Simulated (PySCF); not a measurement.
# C₆H₈NOP: runs on many settings

Aim: see how C₆H₈NOP (`CO/C=P\n1cccc1`) answers to the choice of functional, basis, grid and SCF options.

The runs use PySCF 2.14.0, with density-fitted response routines of our own; the level of theory stands in each step. All values are computed, except where a source is named. Atoms are numbered from 0 throughout.

### Step 1. The molecule as given

17 atoms, charge 0, multiplicity 1; geometry from: GFN2-xTB.

Bonds of the start (Å): C0–O1 1.41, O1–C2 1.35, C2–P3 1.68, P3–N4 1.71, N4–C5 1.37, C5–C6 1.36, C6–C7 1.42, C7–C8 1.36, C8–N4 1.38, C0–H9 1.09, C0–H10 1.09, C0–H11 1.09, C2–H12 1.09, C5–H13 1.07, C6–H14 1.07, C7–H15 1.07, C8–H16 1.07.

### Step 2. J couplings: CAM-B3LYP/SBKJC-VDZ

Job settings and geometry (Å):

```
{"job": {"kind": "j", "xc": "CAM-B3LYP", "basis": "SBKJC-VDZ", "scf": {"aux": "def2-universal-jfit", "max_cycle": 62}}, "charge": 0, "multiplicity": 1}
C      3.226222     0.053481     0.427008
O      1.834838    -0.001314     0.222821
C      1.408626    -0.894509    -0.699083
P     -0.172316    -1.290138    -1.116615
N     -1.181056    -0.336782    -0.111170
C     -0.957581     0.801108     0.620876
C     -2.128812     1.190472     1.195056
C     -3.124112     0.263393     0.801959
C     -2.518233    -0.652581     0.001196
H      3.399941     0.841103     1.158270
H      3.604409    -0.896521     0.818231
H      3.753241     0.293470    -0.502079
H      2.177022    -1.413353    -1.265099
H      0.015944     1.240676     0.675938
H     -2.272003     2.043393     1.829386
H     -4.158279     0.284231     1.084372
H     -2.914849    -1.514097    -0.501514
```

With the program's defaults for keys left out, this is: CAM-B3LYP/SBKJC-VDZ indirect spin-spin coupling, non-relativistic, gas phase.

Command:

```
$ OMP_NUM_THREADS=1 python probes_run.py task.json out
```

One launch serves the whole session: the jobs run in the order shown.

The program printed:

```text
final grid: 144352 points
cycle   1  E = -69.5417997674  dE = -3.386e+00  |g| = 2.140e+00  |ddm| = 6.591e+00
cycle   2  E = -69.0357809527  dE =  5.060e-01  |g| = 2.594e+00  |ddm| = 5.362e+00
cycle   3  E = -70.7111654606  dE = -1.675e+00  |g| = 2.486e-01  |ddm| = 3.535e+00
cycle   4  E = -70.7204422774  dE = -9.277e-03  |g| = 2.054e-01  |ddm| = 8.887e-01
cycle   5  E = -70.7331048904  dE = -1.266e-02  |g| = 5.256e-02  |ddm| = 3.634e-01
cycle   6  E = -70.7337566125  dE = -6.517e-04  |g| = 1.628e-02  |ddm| = 8.401e-02
cycle   7  E = -70.7338308042  dE = -7.419e-05  |g| = 6.011e-03  |ddm| = 3.705e-02
cycle   8  E = -70.7338459958  dE = -1.519e-05  |g| = 1.725e-03  |ddm| = 1.766e-02
cycle   9  E = -70.7338469976  dE = -1.002e-06  |g| = 4.686e-04  |ddm| = 4.551e-03
cycle  10  E = -70.7338471065  dE = -1.089e-07  |g| = 1.509e-04  |ddm| = 1.694e-03
cycle  11  E = -70.7338471149  dE = -8.373e-09  |g| = 5.964e-05  |ddm| = 3.609e-04
cycle  12  E = -70.7338471167  dE = -1.876e-09  |g| = 1.124e-05  |ddm| = 2.236e-04
cycle  13  E = -70.7338471168  dE = -6.855e-11  |g| = 3.521e-06  |ddm| = 4.154e-05
converged SCF energy = -70.7338471168

Indirect spin-spin couplings (Hz)
  i      j    bonds     total        FC       PSO       DSO        SD
  0 C    3 P    3     -0.085     0.000    -0.003    -0.069    -0.014
  0 C    9 H    1      0.717    -0.016     0.113     0.620         -
  0 C   10 H    1      0.712    -0.023     0.107     0.629         -
  0 C   11 H    1      0.717    -0.022     0.104     0.635         -
  0 C   12 H    3     -0.041    -0.001    -0.101     0.061         -
  1 O    3 P    2     -0.615     0.000     0.728    -0.007    -1.336
  1 O    9 H    2     -0.592    -0.001    -0.613     0.022         -
  1 O   10 H    2     -0.436     0.000    -0.460     0.024         -
  1 O   11 H    2     -0.431     0.000    -0.455     0.024         -
  1 O   12 H    2      0.559     0.001     0.527     0.030         -
  2 C    3 P    1      0.232     0.000    -2.501     0.204     2.530
  2 C    9 H    3     -0.435    -0.001    -0.047    -0.387         -
  2 C   10 H    3     -0.223     0.000    -0.172    -0.051         -
  2 C   11 H    3     -0.234     0.000    -0.198    -0.035         -
  2 C   12 H    1      0.402    -0.006    -0.289     0.697         -
  3 P    4 N    1      0.003     0.000     0.074    -0.105     0.033
  3 P    5 C    2     -0.114     0.000    -0.152    -0.013     0.051
  3 P    6 C    3     -0.177     0.000     0.013    -0.076    -0.114
  3 P    7 C    3     -0.136     0.000    -0.013    -0.071    -0.052
  3 P    8 C    2     -0.185     0.000    -0.148     0.015    -0.052
  3 P    9 H    4     -0.344    -0.000     0.024    -0.312    -0.056
  3 P   10 H    4     -0.271    -0.000    -0.016    -0.195    -0.061
  3 P   11 H    4     -0.290    -0.000    -0.010    -0.208    -0.072
  3 P   12 H    2     -0.563     0.000    -0.463    -0.117     0.018
  3 P   13 H    3     -0.186     0.000    -0.126    -0.046    -0.014
  3 P   14 H    4     -0.240     0.000     0.081    -0.331     0.010
  3 P   15 H    4     -0.196     0.000     0.091    -0.309     0.022
  3 P   16 H    3      0.132     0.000    -0.044     0.102     0.073
  4 N   12 H    3      0.100     0.000     0.051     0.048         -
  4 N   13 H    2      0.543    -0.001     0.526     0.018         -
  4 N   14 H    3      0.175     0.000     0.054     0.121         -
  4 N   15 H    3      0.188     0.000     0.065     0.122         -
  4 N   16 H    2      0.544    -0.001     0.505     0.040         -
  5 C   12 H    4     -0.170    -0.000    -0.014    -0.156         -
  5 C   13 H    1      1.260     0.013     0.368     0.879         -
  5 C   14 H    2     -1.231     0.004    -1.051    -0.184         -
  5 C   15 H    3     -0.401    -0.001    -0.081    -0.319         -
  5 C   16 H    3     -0.505    -0.004    -0.151    -0.351         -
  6 C   13 H    2     -1.195     0.004    -1.019    -0.180         -
  6 C   14 H    1      1.249     0.030     0.468     0.751         -
  6 C   15 H    2     -0.899     0.002    -0.719    -0.182         -
  6 C   16 H    3     -0.391    -0.002    -0.052    -0.337         -
  7 C   13 H    3     -0.367    -0.002    -0.054    -0.311         -
  7 C   14 H    2     -0.895     0.002    -0.715    -0.182         -
  7 C   15 H    1      1.235     0.030     0.466     0.739         -
  7 C   16 H    2     -1.275     0.005    -1.053    -0.226         -
  8 C   13 H    3     -0.457    -0.003    -0.119    -0.335         -
  8 C   14 H    3     -0.385    -0.001    -0.056    -0.328         -
  8 C   15 H    2     -1.202     0.004    -0.999    -0.207         -
  8 C   16 H    1      1.318     0.014     0.494     0.810         -
  9 H   10 H    2    -12.429   -11.402     0.580    -1.607         -
  9 H   11 H    2    -12.405   -11.369     0.569    -1.605         -
  9 H   12 H    4     -1.284    -0.390     0.387    -1.281         -
  9 H   13 H    7      0.271    -0.017    -0.228     0.516         -
  9 H   15 H    8     -0.249     0.005     0.131    -0.385         -
  9 H   16 H    7     -0.328     0.004     0.174    -0.506         -
 10 H   11 H    2    -10.350    -9.400     0.590    -1.541         -
 10 H   12 H    4      0.487     0.373    -0.219     0.333         -
 10 H   13 H    7     -0.349    -0.030     0.138    -0.457         -
 10 H   14 H    8     -0.304    -0.045     0.131    -0.390         -
 10 H   15 H    8     -0.290    -0.013     0.144    -0.421         -
 10 H   16 H    7     -0.283    -0.030     0.132    -0.385         -
 11 H   12 H    4      0.640     0.328    -0.349     0.661         -
 11 H   13 H    7     -0.188     0.004     0.054    -0.246         -
 11 H   14 H    8     -0.320    -0.057     0.135    -0.397         -
 11 H   15 H    8     -0.306    -0.002     0.164    -0.468         -
 11 H   16 H    7     -0.336    -0.037     0.168    -0.468         -
 12 H   13 H    5     -0.513     0.024     0.187    -0.724         -
 12 H   14 H    6     -0.204     0.235     0.217    -0.656         -
 12 H   16 H    5     -0.195     0.068     0.195    -0.458         -
 13 H   14 H    3      2.840     3.498    -0.053    -0.604         -
 13 H   15 H    4     -0.584     0.313     0.358    -1.255         -
 13 H   16 H    4      0.686     1.611     0.426    -1.352         -
 14 H   15 H    3      2.695     3.311     0.088    -0.704         -
 14 H   16 H    4     -0.541     0.411     0.378    -1.330         -
 15 H   16 H    3      2.580     3.353    -0.001    -0.773         -
```

Wall time 24 s (1 thread of Intel Xeon at 2.70GHz, shared host).

It converged, yet the result is unsound: the state lies near a triplet instability (lowest triplet Hessian root 0.035 Eh), which can inflate the couplings, so they are set aside; the fitting basis def2-universal-jfit is not made for Coulomb and exchange fitting here; the basis SBKJC-VDZ leaves the core to a potential or lacks core functions, which properties at the nuclei need.

### Step 3. Excited states and response: LDA/6-311G**

Same as in step 2 but for these lines:

```diff
@@ -1,2 +1,2 @@
-{"job": {"kind": "j", "xc": "CAM-B3LYP", "basis": "SBKJC-VDZ", "scf": {"aux": "def2-universal-jfit", "max_cycle": 62}}, "charge": 0, "multiplicity": 1}
+{"job": {"kind": "uv", "xc": "LDA", "basis": "6-311G**", "nstates": 12, "ntriplets": 0, "tda": false}, "charge": 0, "multiplicity": 1}
 C      3.226222     0.053481     0.427008
```

Method: TDDFT LDA/6-311G**, vertical, gas phase, core orbitals frozen in the response.

The program printed:

```text
coarse grid: 15248 points
cycle   1  E = -700.3073829426  dE =  1.344e+00  |g| = 8.049e-01  |ddm| = 3.693e+00
cycle   2  E = -699.6759639472  dE =  6.314e-01  |g| = 1.801e+00  |ddm| = 2.045e+00
cycle   3  E = -700.3783729049  dE = -7.024e-01  |g| = 4.998e-01  |ddm| = 1.848e+00
cycle   4  E = -700.4359391549  dE = -5.757e-02  |g| = 2.110e-01  |ddm| = 6.540e-01
cycle   5  E = -700.4438339771  dE = -7.895e-03  |g| = 1.323e-01  |ddm| = 3.056e-01
cycle   6  E = -700.4483747136  dE = -4.541e-03  |g| = 2.822e-02  |ddm| = 1.346e-01
cycle   7  E = -700.4485993305  dE = -2.246e-04  |g| = 9.195e-03  |ddm| = 3.914e-02
cycle   8  E = -700.4486168179  dE = -1.749e-05  |g| = 2.559e-03  |ddm| = 9.481e-03
cycle   9  E = -700.4486177352  dE = -9.173e-07  |g| = 1.298e-03  |ddm| = 2.541e-03
final grid: 144352 points
cycle  10  E = -700.4679505175  dE = -4.052e-05  |g| = 6.908e-03  |ddm| = 3.177e-02
cycle  11  E = -700.4679157547  dE =  3.476e-05  |g| = 1.395e-02  |ddm| = 1.636e-02
cycle  12  E = -700.4679601525  dE = -4.440e-05  |g| = 3.020e-03  |ddm| = 1.241e-02
cycle  13  E = -700.4679622869  dE = -2.134e-06  |g| = 6.295e-04  |ddm| = 2.698e-03
cycle  14  E = -700.4679623360  dE = -4.907e-08  |g| = 4.356e-04  |ddm| = 8.795e-04
cycle  15  E = -700.4679623658  dE = -2.983e-08  |g| = 2.123e-04  |ddm| = 5.275e-04
cycle  16  E = -700.4679623801  dE = -1.431e-08  |g| = 3.603e-05  |ddm| = 2.483e-04
cycle  17  E = -700.4679623804  dE = -2.540e-10  |g| = 1.504e-05  |ddm| = 3.705e-05
converged SCF energy = -700.4679623804

Static polarisability (au): isotropic 104.362, principal 55.888 104.251 152.947

Singlet excitations
state   eV       nm        f      main configurations
  1   3.2097    386.3   0.00215   H->L 0.73, H-1->L 0.26
  2   4.1266    300.5   0.23746   H-1->L 0.59, H->L 0.21, H-2->L 0.15
  3   4.5211    274.2   0.00344   H->L+1 0.86, H-1->L+1 0.13
  4   4.6954    264.1   0.00454   H-1->L+1 0.86, H->L+1 0.13
  5   5.2186    237.6   0.10946   H-2->L 0.58, H-1->L+2 0.22
  6   5.4649    226.9   0.00585   H->L+3 0.87, H->L+2 0.11
  7   5.5292    224.2   0.01496   H-1->L+3 0.76, H-1->L+2 0.17
  8   5.7491    215.7   0.03527   H-3->L 0.46, H-1->L+3 0.12, H-1->L+2 0.10
  9   5.7969    213.9   0.04751   H-3->L 0.41, H-1->L+2 0.17, H->L+2 0.12
 10   6.1351    202.1   0.00974   H-2->L+1 0.90
 11   6.2300    199.0   0.00835   H->L+4 0.60, H->L+5 0.22
 12   6.3026    196.7   0.00631   H-1->L+4 0.67, H->L+4 0.14
```

Run time: 42 s. Hardware: 1 thread of Intel Xeon at 2.70GHz, shared host; peak memory 0.82 GiB.

Frontier orbitals and where they lie:

```csv
orbital,eV,atoms
HOMO−3,-7.37,"P3 70 %, C2 9 %, N4 5 %"
HOMO−2,-6.68,"P3 25 %, C6 21 %, C7 21 %"
HOMO−1,-5.24,"C7 20 %, P3 18 %, C2 16 %"
HOMO,-5.18,"C8 30 %, C5 24 %, C6 21 %"
LUMO,-2.08,"P3 38 %, C2 37 %, O1 8 %"
LUMO+1,-0.68,"P3 46 %, C2 14 %, N4 13 %"
LUMO+2,0.05,"C8 23 %, C5 22 %, N4 20 %"
```

With each of the 12 states as a Gaussian band of 0.4 eV half-width at 1/e, the curve within the window shown has maxima at 300 nm (ε 9,700), 231 nm (ε 5,800) L/(mol cm). Beyond the last state computed it falls off for lack of states. The curve at chosen wavelengths:

(nm, ε (L/mol/cm)): (188, 437), (199, 1890), (211, 4265), (222, 5468), (234, 5742), (245, 4354), (257, 2455), (268, 2797), (280, 5723), (291, 8712), (303, 9621), (314, 7962), (326, 5069), (337, 2810), (349, 1288), (360, 594), (372, 270), (383, 157), (395, 107), (406, 82), (418, 63), (429, 47), (441, 33), (452, 23), (464, 14), (475, 9)

Further results of this job:

```csv
property,computed
dipole moment (D),3.48
polarisability (Å³),15.46
HOMO–LUMO gap (eV),3.10
−ε(HOMO) (eV),5.18
```

### Step 4. NMR shieldings: BHandHLYP/6-31G*

Job settings and geometry (Å):

```
{"job": {"kind": "nmr", "xc": "BHandHLYP", "basis": "6-31G*", "pop": true, "scf": {"max_cycle": 52}}, "charge": 0, "multiplicity": 1}
C      2.580978     0.042785     0.341606
O      1.467870    -0.001051     0.178257
C      1.126901    -0.715607    -0.559266
P     -0.137853    -1.032110    -0.893292
N     -0.944845    -0.269426    -0.088936
C     -0.766065     0.640886     0.496701
C     -1.703050     0.952378     0.956045
C     -2.499290     0.210714     0.641567
C     -2.014586    -0.522065     0.000957
H      2.719953     0.672882     0.926616
H      2.883527    -0.717217     0.654585
H      3.002593     0.234776    -0.401663
H      1.741618    -1.130682    -1.012079
H      0.012755     0.992541     0.540750
H     -1.817602     1.634714     1.463509
H     -3.326623     0.227385     0.867498
H     -2.331879    -1.211278    -0.401211
```

Method: GIAO BHandHLYP/6-31G* NMR shielding, non-relativistic, gas phase.

The program printed:

```text
final grid: 144352 points
cycle   1  E = -702.7052852530  dE =  1.063e+01  |g| = 9.023e-01  |ddm| = 6.209e+00
cycle   2  E = -702.7661794786  dE = -6.089e-02  |g| = 7.749e-01  |ddm| = 2.255e+00
cycle   3  E = -702.8896395850  dE = -1.235e-01  |g| = 7.638e-02  |ddm| = 1.303e+00
cycle   4  E = -702.8906090504  dE = -9.695e-04  |g| = 3.457e-02  |ddm| = 1.566e-01
cycle   5  E = -702.8908449463  dE = -2.359e-04  |g| = 9.698e-03  |ddm| = 5.771e-02
cycle   6  E = -702.8908644039  dE = -1.946e-05  |g| = 1.793e-03  |ddm| = 1.662e-02
cycle   7  E = -702.8908651291  dE = -7.252e-07  |g| = 3.947e-04  |ddm| = 3.381e-03
cycle   8  E = -702.8908651757  dE = -4.653e-08  |g| = 1.352e-04  |ddm| = 9.709e-04
cycle   9  E = -702.8908651807  dE = -5.014e-09  |g| = 3.850e-05  |ddm| = 4.185e-04
cycle  10  E = -702.8908651810  dE = -3.256e-10  |g| = 1.843e-05  |ddm| = 9.226e-05
converged SCF energy = -702.8908651810

GIAO shielding tensors (ppm)
atom      isotropic    diamagn.    paramagn.     s11        s22        s33       span
  0 C      185.245     252.435     -67.190    154.025    165.379    236.331     82.306
  1 O      337.328     392.868     -55.540    252.047    309.640    450.298    198.251
  2 C       92.778     252.003    -159.225    -21.688    146.844    153.177    174.866
  3 P      370.822     983.009    -612.188    274.922    395.802    441.741    166.819
  4 N      180.403     304.989    -124.586    114.035    126.624    300.550    186.515
  5 C      129.612     258.687    -129.074     54.068    128.529    206.240    152.172
  6 C      133.555     259.802    -126.247     59.178    119.630    221.858    162.680
  7 C      135.998     251.453    -115.455     60.017    123.041    224.936    164.919
  8 C      120.697     275.753    -155.056     44.762    138.077    179.252    134.489
  9 H       36.153      38.201      -2.048     29.120     35.234     44.104     14.984
 10 H       36.510      38.030      -1.521     30.566     33.889     45.074     14.508
 11 H       36.429      38.178      -1.749     30.748     33.890     44.649     13.900
 12 H       32.007      40.084      -8.077     29.345     30.155     36.522      7.176
 13 H       31.385      40.068      -8.683     22.084     30.829     41.241     19.157
 14 H       33.790      40.129      -6.339     31.065     34.597     35.707      4.642
 15 H       33.945      38.651      -4.706     31.460     34.866     35.509      4.049
 16 H       33.293      43.584     -10.291     28.486     33.910     37.484      8.998
```

Wall time 33 s (1 thread of Intel Xeon at 2.70GHz, shared host); peak memory 0.75 GiB.

The run ended normally, but its values are not to be used for the molecule: all coordinates were scaled by 0.8.

### Step 5. Excited states and response: revPBE/6-31++G**

Job settings and geometry (Å):

```
{"job": {"kind": "uv", "xc": "revPBE", "basis": "6-31++G**", "nstates": 3, "ntriplets": 0, "tda": false, "scf": {"guess": "random", "max_cycle": 93}}, "charge": 0, "multiplicity": 1}
C      3.226222     0.053481     0.427008
O      1.834838    -0.001314     0.222821
C      1.408626    -0.894509    -0.699083
P     -0.172316    -1.290138    -1.116615
N     -1.181056    -0.336782    -0.111170
C     -0.957581     0.801108     0.620876
C     -2.128812     1.190472     1.195056
C     -3.124112     0.263393     0.801959
C     -2.518233    -0.652581     0.001196
H      3.399941     0.841103     1.158270
H      3.604409    -0.896521     0.818231
H      3.753241     0.293470    -0.502079
H      2.177022    -1.413353    -1.265099
H      0.015944     1.240676     0.675938
H     -2.272003     2.043393     1.829386
H     -4.158279     0.284231     1.084372
H     -2.914849    -1.514097    -0.501514
```

Method: TDDFT revPBE/6-31++G**, vertical, gas phase, core orbitals frozen in the response.

The program printed:

```text
start from random orthonormal orbitals
final grid: 144352 points
cycle   1  E = -594.6579954508  dE = -4.301e+02  |g| = 1.065e+01  |ddm| = 6.397e+04
cycle   2  E = -409.1882933021  dE =  1.855e+02  |g| = 1.732e+01  |ddm| = 2.542e+03
cycle   3  E = -651.2268023968  dE = -2.420e+02  |g| = 9.952e+00  |ddm| = 2.365e+03
cycle   4  E = -620.0806688226  dE =  3.115e+01  |g| = 1.089e+01  |ddm| = 4.343e+02
cycle   5  E = -669.4678632563  dE = -4.939e+01  |g| = 9.135e+00  |ddm| = 4.166e+02
cycle   6  E = -700.5387201169  dE = -3.107e+01  |g| = 2.939e+00  |ddm| = 3.427e+02
cycle   7  E = -702.4608142522  dE = -1.922e+00  |g| = 2.602e+00  |ddm| = 8.037e+01
cycle   8  E = -704.2431797998  dE = -1.782e+00  |g| = 1.048e+00  |ddm| = 1.090e+01
cycle   9  E = -704.4498562685  dE = -2.067e-01  |g| = 6.075e-01  |ddm| = 5.320e+00
cycle  10  E = -704.5080413861  dE = -5.819e-02  |g| = 3.941e-01  |ddm| = 4.837e+00
cycle  11  E = -704.5526227622  dE = -4.458e-02  |g| = 6.437e-02  |ddm| = 9.330e-01
cycle  12  E = -704.5530709560  dE = -4.482e-04  |g| = 4.897e-02  |ddm| = 3.795e-01
cycle  13  E = -704.5535994264  dE = -5.285e-04  |g| = 1.676e-02  |ddm| = 2.626e-01
cycle  14  E = -704.5536859270  dE = -8.650e-05  |g| = 6.708e-03  |ddm| = 1.253e-01
cycle  15  E = -704.5536968884  dE = -1.096e-05  |g| = 1.946e-03  |ddm| = 4.251e-02
cycle  16  E = -704.5536979337  dE = -1.045e-06  |g| = 9.056e-04  |ddm| = 1.627e-02
cycle  17  E = -704.5536981247  dE = -1.910e-07  |g| = 2.056e-04  |ddm| = 2.739e-03
cycle  18  E = -704.5536981283  dE = -3.615e-09  |g| = 1.893e-04  |ddm| = 1.517e-03
cycle  19  E = -704.5536981373  dE = -8.995e-09  |g| = 4.509e-05  |ddm| = 5.837e-04
cycle  20  E = -704.5536981378  dE = -4.525e-10  |g| = 1.929e-05  |ddm| = 3.805e-04
converged SCF energy = -704.5536981378

Static polarisability (au): isotropic 115.993, principal 74.172 111.751 162.054

Singlet excitations
state   eV       nm        f      main configurations
  1   3.1703    391.1   0.00206   H->L 0.81, H-1->L 0.17
  2   4.0383    307.0   0.24312   H-1->L 0.67, H->L 0.14, H-2->L 0.14
  3   4.2312    293.0   0.00425   H->L+1 0.99
```

Run time: 91 s. Hardware: 1 thread of Intel Xeon at 2.70GHz, shared host; peak memory 0.75 GiB.

Despite a poor start guess, the SCF converged in 20 cycles.

This run: HOMO -5.00 eV, LUMO -1.93 eV; lowest singlet 3.17 eV.

(Part 1 of 2 ends here.)
